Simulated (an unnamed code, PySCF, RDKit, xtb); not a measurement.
# Solving CH4NZn+, step by step, part 2 of 2

Task: start from the formula CH4NZn+ (charge +1), draw up candidate structures, narrow them down in stages, and characterise the one that lies lowest at 298.15 K.

xtb, the unnamed code and PySCF; isolated molecules. The steps go on from the part before.

### Step 11. Putting it together

Energies in kcal/mol from c205; G adds the thermal terms to the CCSD(T)/def2-TZVP energy.

| label | SMILES | spin | PBE0-D3(BJ)/def2-SVP | HF/def2-TZVP | MP2/def2-TZVP | CCSD(T)/def2-TZVP | G | share at equilibrium | T1 |
| --- | --- | --- | --- | --- | --- | --- | --- | --- | --- |
| c205 | C=[NH+][ZnH] | singlet | 0.0 | 0.0 | 0.0 | 0.0 | 0.0 | 100.0 % | 0.016 |
| c563a | [CH2][NH2].[Zn] ‡ | singlet | 4.5 | 17.6 | 11.5 | 11.1 | 13.9 | < 0.1 % | 0.015 |
| c015 | [NH2+]=[CH][ZnH] | singlet | 13.0 | 15.0 | 15.1 | 14.5 | 15.0 | < 0.1 % | 0.016 |

‡ marks the bonded skeleton alone, with all bonds drawn single: no Lewis structure was assigned that passes a check against the bond lengths.

Lowest found: c205, `C=[NH+][ZnH]`, a singlet of point group Cs. Bond lengths: C1–N2 1.276 Å, N2–Zn3 1.971 Å, Zn3–H4 1.512 Å, C1–H5 1.098 Å, N2–H6 1.026 Å, C1–H7 1.099 Å. Angles: C1–N2–Zn3 127.9°, C1–N2–H6 113.8°, Zn3–N2–H6 118.3°, N2–C1–H5 120.6°, N2–C1–H7 121.6°, N2–Zn3–H4 179.3°, H5–C1–H7 117.9°.

```xyz
7

C    -0.7248   -0.5780   -0.1368
N     0.3883   -0.2463    0.3910
Zn    2.1251    0.0082   -0.5056
H     3.4488    0.1989   -1.2100
H    -0.7981   -0.7598   -1.2171
H     0.3387   -0.1022    1.4057
H    -1.6363   -0.6911    0.4664
```

### Step 12. Density, orbitals and dipole (PBE0/def2-TZVPD)

The input, input.yaml:

```yaml
crystal:
  periodic: [false, false, false]
  atoms:
    - {symbol: C, position_ang: [-0.724844, -0.577989, -0.136821]}
    - {symbol: "N", position_ang: [0.388340, -0.246288, 0.390997]}
    - {symbol: Zn, position_ang: [2.125098, 0.008162, -0.505598]}
    - {symbol: H, position_ang: [3.448840, 0.198890, -1.210027]}
    - {symbol: H, position_ang: [-0.798070, -0.759845, -1.217136]}
    - {symbol: H, position_ang: [0.338664, -0.102229, 1.405674]}
    - {symbol: H, position_ang: [-1.636337, -0.691112, 0.466359]}
basis:
  gaussian:
    orbitals: def2-TZVPD
hamiltonian:
  xc: pbe0
output:
  forces: true
  orbitals: {seedname: orbitals}
total_charge: 1
```

The run is started by

```bash
$ dft run input.yaml --threads 1 --pin off --max-ram 2610MiB --events-out events.jsonl --progress --plain --runs-dir runs
```

Log, cut to the lines that bear on the results:

```text
Warning: RAYON_NUM_THREADS=1 ignored (pool sized by the plan → 1); use --threads N
Functional definition: PBE0
  name "PBE0"
[...]
1094 factors; their error is unknown
[...]
mean field -50995.78427694 eV, -1874.0605059934 hartree, gradient 1.0e-5 eV, S^2 0.000000; 0 other end points of the search recorded, 0 dependent functions left out
[...]
reference -50995.78430988 eV, -1874.0605072041 hartree; 23, 23 occupied and 138, 138 virtual orbitals, 1094 factors
Total energy: -50995.78430988 eV, -1874.0605072041 hartree
Atom 0 at    -0.724844    -0.577989    -0.136821 Å, force    -0.017153    -0.006661    -0.018491 eV/Å
Atom 1 at     0.388340    -0.246288     0.390997 Å, force    -0.206360    -0.037563     0.058635 eV/Å
Atom 2 at     2.125098     0.008162    -0.505598 Å, force    -0.076947    -0.011857     0.036491 eV/Å
Atom 3 at     3.448840     0.198890    -1.210027 Å, force    -0.059996    -0.008469     0.033001 eV/Å
Atom 4 at    -0.798070    -0.759845    -1.217136 Å, force     0.049190     0.063681     0.343002 eV/Å
Atom 5 at     0.338664    -0.102229     1.405674 Å, force     0.014966    -0.040049    -0.284533 eV/Å
Atom 6 at    -1.636337    -0.691112     0.466359 Å, force     0.296301     0.040918    -0.168105 eV/Å
Dipole moment:    -0.896285    -0.150182     0.339181 e Å
```

Run time: 15 s. Hardware: 1 thread of AMD EPYC (Zen 3), shared host.

### Step 13. Frequencies after a tight-binding relaxation (GFN2-xTB)

The input, start.xyz:

```xyz
7
c205
C     -0.724844    -0.577989    -0.136821
N      0.388340    -0.246288     0.390997
Zn     2.125098     0.008162    -0.505598
H      3.448840     0.198890    -1.210027
H     -0.798070    -0.759845    -1.217136
H      0.338664    -0.102229     1.405674
H     -1.636337    -0.691112     0.466359
```

The run is started by

```bash
$ xtb start.xyz --gfn 2 --ohess tight --chrg 1
```

Log, cut to the lines that bear on the results:

```text
* xtb version 6.7.1
[...]
          :  # basis functions                  16          :
[...]
          :  # electrons                        14          :
[...]
          :  Hamiltonian                  GFN2-xTB          :
[...]
          :  net charge                          1          :
          :  unpaired electrons                  0          :
[...]
   *** convergence criteria satisfied after 11 iterations ***
[...]
   *** GEOMETRY OPTIMIZATION CONVERGED AFTER 8 ITERATIONS ***
[...]
   *** convergence criteria satisfied after 3 iterations ***
[...]
         ::                     SUMMARY                     ::
         :::::::::::::::::::::::::::::::::::::::::::::::::::::
         :: total energy              -7.181499017711 Eh    ::
         :: gradient norm              0.000152493891 Eh/a0 ::
         :: HOMO-LUMO gap              3.764891417542 eV    ::
         ::.................................................::
         :: SCC energy                -7.282230839578 Eh    ::
         :: -> isotropic ES            0.146656407485 Eh    ::
         :: -> anisotropic ES         -0.015148163998 Eh    ::
         :: -> anisotropic XC          0.012868314369 Eh    ::
         :: -> dispersion             -0.002033528131 Eh    ::
         :: repulsion energy           0.100731821866 Eh    ::
         :: add. restraining           0.000000000000 Eh    ::
         :: total charge               1.000000000000 e     ::
         :::::::::::::::::::::::::::::::::::::::::::::::::::::
[...]
         7        2.0000           -0.6411682             -17.4471 (HOMO)
         8                         -0.5028110             -13.6822 (LUMO)
[...]
     #   Z          covCN         q      C6AA      α(0)
     1   6 C        2.770     0.067    26.485     8.428
     2   7 N        2.519    -0.103    23.303     7.169
     3  30 Zn       1.652     0.335   121.096    21.496
     4   1 H        0.893     0.161     1.320     1.798
     5   1 H        0.925     0.145     1.423     1.866
     6   1 H        0.859     0.251     0.879     1.469
     7   1 H        0.925     0.143     1.439     1.876
[...]
          | TOTAL ENERGY               -7.181499017711 Eh   |
          | TOTAL ENTHALPY             -7.129882210369 Eh   |
          | TOTAL FREE ENERGY          -7.164144497570 Eh   |
          | GRADIENT NORM               0.000152492322 Eh/α |
[...]
```

### Step 14. Electronic excitations (TD-B3LYP/def2-SVPD)

An in-house driver calls PySCF's response routines at TD-B3LYP/def2-SVPD; it has no typed input.

Log:

```text
coarse grid: 27632 points
cycle   1  E = -1874.0819405911  dE =  2.540e-02  |g| = 5.640e-01  |ddm| = 3.341e+00
cycle   2  E = -1874.0415833332  dE =  4.036e-02  |g| = 8.207e-01  |ddm| = 1.600e+00
cycle   3  E = -1874.1284265529  dE = -8.684e-02  |g| = 3.465e-02  |ddm| = 8.322e-01
cycle   4  E = -1874.1284499956  dE = -2.344e-05  |g| = 4.118e-02  |ddm| = 1.089e-01
cycle   5  E = -1874.1288240921  dE = -3.741e-04  |g| = 5.621e-03  |ddm| = 3.279e-02
cycle   6  E = -1874.1288330247  dE = -8.933e-06  |g| = 1.361e-03  |ddm| = 1.032e-02
final grid: 56728 points
cycle   7  E = -1874.1288188986  dE =  5.870e-07  |g| = 2.235e-03  |ddm| = 4.015e-03
cycle   8  E = -1874.1288164234  dE =  2.475e-06  |g| = 4.149e-03  |ddm| = 5.492e-03
cycle   9  E = -1874.1288199025  dE = -3.479e-06  |g| = 3.988e-04  |ddm| = 3.479e-03
cycle  10  E = -1874.1288199371  dE = -3.459e-08  |g| = 5.916e-05  |ddm| = 3.756e-04
cycle  11  E = -1874.1288199377  dE = -5.975e-10  |g| = 1.224e-05  |ddm| = 5.983e-05
converged SCF energy = -1874.1288199377

Static polarisability (au): isotropic 37.814, principal 27.436 34.683 51.321

Singlet excitations
state   eV       nm        f      main configurations
  1   5.2328    236.9   0.00488   H->L 0.98
  2   6.5947    188.0   0.00287   H-1->L 0.97
  3   7.3733    168.2   0.14466   H->L+2 0.62, H->L+1 0.36
  4   7.8964    157.0   0.15798   H->L+3 0.97
  5   8.0098    154.8   0.44246   H->L+1 0.57, H->L+2 0.34
  6   8.6518    143.3   0.21739   H-2->L 0.73, H-1->L+1 0.18
  7   9.0861    136.5   0.02941   H-1->L+1 0.76, H-2->L 0.11
  8   9.3066    133.2   0.01337   H-2->L+1 0.81, H-3->L 0.15

Triplet excitations (Tamm-Dancoff, eV): 5.0108 5.3672 5.9103
```

Hardware: 1 thread of AMD EPYC (Zen 3), shared host.

The roots found:

| excited state | energy (eV) | strength |
| --- | --- | --- |
| 1 | 5.233 | 0.0049 |
| 2 | 6.595 | 0.0029 |
| 3 | 7.373 | 0.1447 |
| 4 | 7.896 | 0.1580 |
| 5 | 8.010 | 0.4425 |
| 6 | 8.652 | 0.2174 |
| 7 | 9.086 | 0.0294 |
| 8 | 9.307 | 0.0134 |

### Step 15. NMR shieldings (GIAO PBE0/pcSseg-1)

An in-house driver calls PySCF's response routines at GIAO PBE0/pcSseg-1; it has no typed input.

Log:

```text
coarse grid: 27632 points
cycle   1  E = -1873.7466284491  dE =  7.478e-03  |g| = 9.690e-01  |ddm| = 2.391e+00
cycle   2  E = -1873.6269399120  dE =  1.197e-01  |g| = 1.729e+00  |ddm| = 1.046e+00
cycle   3  E = -1873.8193937383  dE = -1.925e-01  |g| = 4.634e-02  |ddm| = 4.963e-01
cycle   4  E = -1873.8198157812  dE = -4.220e-04  |g| = 2.614e-02  |ddm| = 8.001e-02
cycle   5  E = -1873.8199063243  dE = -9.054e-05  |g| = 6.505e-03  |ddm| = 2.113e-02
cycle   6  E = -1873.8199125150  dE = -6.191e-06  |g| = 2.476e-03  |ddm| = 4.321e-03
final grid: 56728 points
cycle   7  E = -1873.8199097412  dE =  3.115e-06  |g| = 4.663e-03  |ddm| = 3.649e-03
cycle   8  E = -1873.8198983540  dE =  1.139e-05  |g| = 8.858e-03  |ddm| = 6.833e-03
cycle   9  E = -1873.8199141180  dE = -1.576e-05  |g| = 1.259e-04  |ddm| = 4.500e-03
cycle  10  E = -1873.8199141200  dE = -2.062e-09  |g| = 4.725e-05  |ddm| = 7.269e-05
cycle  11  E = -1873.8199141202  dE = -1.571e-10  |g| = 5.968e-06  |ddm| = 1.603e-05
converged SCF energy = -1873.8199141202

GIAO shielding tensors (ppm)
atom      isotropic    diamagn.    paramagn.     s11        s22        s33       span
  0 C      -13.489     250.758    -264.247   -114.393    -69.521    143.448    257.841
  1 N       -1.427     322.154    -323.580   -188.898    -47.827    232.445    421.344
  2 Zn    1887.174    2519.127    -631.953   1573.976   1589.395   2498.149    924.173
  3 H       25.937      25.258       0.679     19.133     19.426     39.251     20.117
  4 H       22.735      27.307      -4.572     19.219     21.919     27.067      7.847
  5 H       22.101      29.509      -7.408     19.818     21.363     25.123      5.306
  6 H       22.514      26.746      -4.233     20.195     21.816     25.530      5.335
```

Isotropic shieldings (absolute, not shifts):

| atoms | shielding (ppm) |
| --- | --- |
| C1 | -13.5 |
| N2 | -1.4 |
| Zn3 | 1887.2 |
| H4 | 25.94 |
| H5 | 22.74 |
| H6 | 22.10 |
| H7 | 22.51 |

### Step 16. One electron fewer at the same geometry (PBE0/def2-TZVPD)

The input, input.yaml:

```yaml
crystal:
  periodic: [false, false, false]
  atoms:
    - symbol: C
      position_ang: [-0.724844, -0.577989, -0.136821]
    - symbol: "N"
      position_ang: [0.388340, -0.246288, 0.390997]
    - symbol: Zn
      position_ang: [2.125098, 0.008162, -0.505598]
    - symbol: H
      position_ang: [3.448840, 0.198890, -1.210027]
    - symbol: H
      position_ang: [-0.798070, -0.759845, -1.217136]
    - symbol: H
      position_ang: [0.338664, -0.102229, 1.405674]
    - symbol: H
      position_ang: [-1.636337, -0.691112, 0.466359]
basis:
  gaussian: {orbitals: def2-TZVPD}
hamiltonian: {xc: pbe0}
magnetization: {spin_polarized: true, initial_magnetization: 1}
total_charge: 2
```

The run is started by

```bash
$ dft run input.yaml --threads 1 --pin off --max-ram 2610MiB --events-out events.jsonl --progress --plain --runs-dir runs
```

Log:

```text
Warning: RAYON_NUM_THREADS=1 ignored (pool sized by the plan → 1); use --threads N
[... 2 set-up lines as earlier in the session ...]
  parameter a = 0.25
  parameter kappa = 0.804
  parameter beta = 0.06672455060314922
  exchange = (1 - a)*pbe_x(kappa = kappa, mu = beta*pi^2/3) + a*exact_x
  correlation = pbe_c(beta = beta)
1094 factors; their error is unknown
mean field evaluation 1: about -50866.4627 eV, gradient 1.4e2 eV
mean field evaluation 2: about -50064.9219 eV, gradient 3.3e2 eV
mean field evaluation 4: about -50938.5683 eV, gradient 7.9e1 eV
mean field evaluation 8: about -50978.7878 eV, gradient 6.9e0 eV
mean field evaluation 16: about -50979.1865 eV, gradient 5.6e-2 eV
mean field -50979.18647122 eV, -1873.4505478836 hartree, gradient 6.2e-5 eV, S^2 0.758475; 0 other end points of the search recorded, 0 dependent functions left out
reference -50979.18650871 eV, -1873.4505492615 hartree; 23, 22 occupied and 138, 139 virtual orbitals, 1094 factors
Total energy: -50979.18650871 eV, -1873.4505492615 hartree
```

It took 26 s on 1 thread of AMD EPYC (Zen 3), shared host.

Difference from the parent: 16.60 eV.

### Step 17. One electron more at the same geometry (PBE0/def2-TZVPD)

The input, input.yaml:

```yaml
crystal:
  periodic: [false, false, false]
  atoms:
    - {symbol: C, position_ang: [-0.724844, -0.577989, -0.136821]}
    - {symbol: N, position_ang: [0.388340, -0.246288, 0.390997]}
    - {symbol: Zn, position_ang: [2.125098, 0.008162, -0.505598]}
    - {symbol: H, position_ang: [3.448840, 0.198890, -1.210027]}
    - {symbol: H, position_ang: [-0.798070, -0.759845, -1.217136]}
    - {symbol: H, position_ang: [0.338664, -0.102229, 1.405674]}
    - {symbol: H, position_ang: [-1.636337, -0.691112, 0.466359]}
basis:
  gaussian:
    orbitals: def2-TZVPD
hamiltonian:
  xc: pbe0
magnetization:
  spin_polarized: true
  initial_magnetization: 1
scf:
  lower_state_search: off
```

The run is started by

```bash
$ dft run input.yaml --threads 1 --pin off --max-ram 2610MiB --events-out events.jsonl --progress --plain --runs-dir runs
```

Log, cut to the lines that bear on the results:

```text
Warning: RAYON_NUM_THREADS=1 ignored (pool sized by the plan → 1); use --threads N
[... 2 set-up lines as earlier in the session ...]
[...]
1094 factors; their error is unknown
[...]
mean field -51001.03861106 eV, -1874.2535992108 hartree, gradient 3.0e-6 eV, S^2 0.754715; 0 other end points of the search recorded, 0 dependent functions left out
reference -51001.03864830 eV, -1874.2536005794 hartree; 24, 23 occupied and 137, 138 virtual orbitals, 1094 factors
Total energy: -51001.03864830 eV, -1874.2536005794 hartree
Checks for a lower state left out: stability, starts, cluster_reference, orbital_swaps, neighbouring_geometries, increment
```

Run time: 18 s. Hardware: 1 thread of AMD EPYC (Zen 3), shared host.

Parent less the species with the added electron: 5.25 eV.

### Step 18. The triplet at the same geometry (PBE0/def2-TZVPD)

The input, input.yaml:

```yaml
crystal:
  periodic: [false, false, false]
  atoms:
    - symbol: C
      position_ang: [-0.724844, -0.577989, -0.136821]
    - symbol: N
      position_ang: [0.388340, -0.246288, 0.390997]
    - symbol: Zn
      position_ang: [2.125098, 0.008162, -0.505598]
    - symbol: H
      position_ang: [3.448840, 0.198890, -1.210027]
    - symbol: H
      position_ang: [-0.798070, -0.759845, -1.217136]
    - symbol: H
      position_ang: [0.338664, -0.102229, 1.405674]
    - symbol: H
      position_ang: [-1.636337, -0.691112, 0.466359]
basis:
  gaussian: {orbitals: def2-TZVPD}
total_charge: 1
magnetization: {spin_polarized: true, initial_magnetization: 2}
hamiltonian: {xc: pbe0}
```

The run is started by

```bash
$ dft run input.yaml --threads 1 --pin off --max-ram 2610MiB --events-out events.jsonl --progress --plain --runs-dir runs
```

Log, cut to the lines that bear on the results:

```text
Warning: RAYON_NUM_THREADS=1 ignored (pool sized by the plan → 1); use --threads N
[... 7 set-up lines as earlier in the session ...]
1094 factors; their error is unknown
mean field evaluation 1: about -50964.7816 eV, gradient 7.5e1 eV
mean field evaluation 2: about -50737.0648 eV, gradient 1.8e2 eV
mean field evaluation 4: about -50975.7038 eV, gradient 3.8e1 eV
mean field evaluation 8: about -50990.1433 eV, gradient 3.0e0 eV
mean field evaluation 16: about -50990.3256 eV, gradient 8.7e-3 eV
mean field evaluation 32: about -50990.4827 eV, gradient 5.1e-2 eV
mean field evaluation 64: about -50990.4415 eV, gradient 2.9e0 eV
mean field -50990.48307515 eV, -1873.8656904209 hartree, gradient 2.4e-6 eV, S^2 2.009084; 5 other end points of the search recorded, 0 dependent functions left out
reference -50990.48310830 eV, -1873.8656916392 hartree; 24, 22 occupied and 137, 139 virtual orbitals, 1094 factors
Total energy: -50990.48310830 eV, -1873.8656916392 hartree
```

Wall time 1.9 min (1 thread of AMD EPYC (Zen 3), shared host); peak memory 0.59 GiB.

It lies 5.30 eV above the singlet.

### Step 19. Stability of the closed-shell solution (PBE0/def2-SVP)

The input, input.xyz:

```xyz
7

C     -0.724844    -0.577989    -0.136821
N      0.388340    -0.246288     0.390997
Zn     2.125098     0.008162    -0.505598
H      3.448840     0.198890    -1.210027
H     -0.798070    -0.759845    -1.217136
H      0.338664    -0.102229     1.405674
H     -1.636337    -0.691112     0.466359
```

The input, run.py:

```python
from pyscf import gto, dft

mol = gto.M(
    atom='input.xyz',
    max_memory=1860,
    charge=1,
    spin=0,
    verbose=3,
    basis='def2-svp',
)

ks = dft.RKS(mol, xc='pbe0')
ks = ks.density_fit(auxbasis='def2-universal-jkfit')
ks.grids.level = 3
ks.max_cycle = 100
ks.kernel()
if not ks.converged:
    ks = ks.newton().run(ks.mo_coeff, ks.mo_occ)

energy = ks.e_tot
print('E = %.10f Eh' % energy)
mo_i, mo_e, stable_i, stable_e = ks.stability(internal=True, external=True, return_status=True)
print('stable: internal', stable_i, 'external', stable_e)
```

The run is started by

```bash
$ OMP_NUM_THREADS=1 python run.py
```

Log:

```text
converged SCF energy = -1873.70051305311
E = -1873.7005130531 Eh
<class 'pyscf.df.df_jk.DFRKS'> wavefunction is stable in the internal stability analysis
<class 'pyscf.df.df_jk.DFRKS'> wavefunction is stable in the real -> complex stability analysis
<class 'pyscf.df.df_jk.DFRKS'> wavefunction is stable in the RHF/RKS -> UHF/UKS stability analysis
stable: internal True external True
```

Hardware: 1 thread of AMD EPYC (Zen 3), shared host.

### Step 20. Outcome

The summary covers parts 1 to 2.

| quantity | value |
| --- | --- |
| lowest structure found | C=[NH+][ZnH], singlet, Cs |
| next finalist | [CH2][NH2].[Zn] ‡, singlet, 13.9 kcal/mol higher in G |
| share at equilibrium, among the finalists | 100.0 % |
| funnel | 25 starts, 15 minima at GFN2-xTB, 8 screening runs, 4 relaxed, 3 ranked |
| harmonic wavenumbers, lowest and highest (PBE0-D3(BJ)/def2-SVP) | 216 and 3511 cm⁻¹ |
| rotational constants, same geometry | 1.966, 0.1264, 0.1187 cm⁻¹ |
| HOMO energy (PBE0/def2-TZVPD) | -14.03 eV |
| LUMO energy (PBE0/def2-TZVPD) | -7.44 eV |
| HOMO–LUMO gap (PBE0/def2-TZVPD) | 6.59 eV |
| lowest excitation (TD-B3LYP/def2-SVPD) | 5.23 eV (f = 0.005) |
| strongest of the states computed, same level | 8.01 eV (f = 0.442) |
| lowest triplet excitation, same level, Tamm-Dancoff | 5.01 eV |
| vertical ionisation energy | 16.60 eV |
| vertical recombination energy (electron added) | 5.25 eV |
| vertical triplet less singlet | +5.30 eV |

What this shows: The lowest structure found is `C=[NH+][ZnH]`. The margin of 13.9 kcal/mol over the next finalist is beyond the usual error of the last level; it says nothing of structures that weren't ranked. PBE0-D3(BJ)/def2-SVP, HF/def2-TZVP and MP2/def2-TZVP already put its bonding pattern lowest among the structures in one piece. The search is not exhaustive (a finite list of starts, one conformer a finalist), so a lower isomer can't be ruled out. Patterns outside the rules of the enumeration were met only by chance.

‡ marks the bonded skeleton alone, with all bonds drawn single: no Lewis structure was assigned that passes a check against the bond lengths.
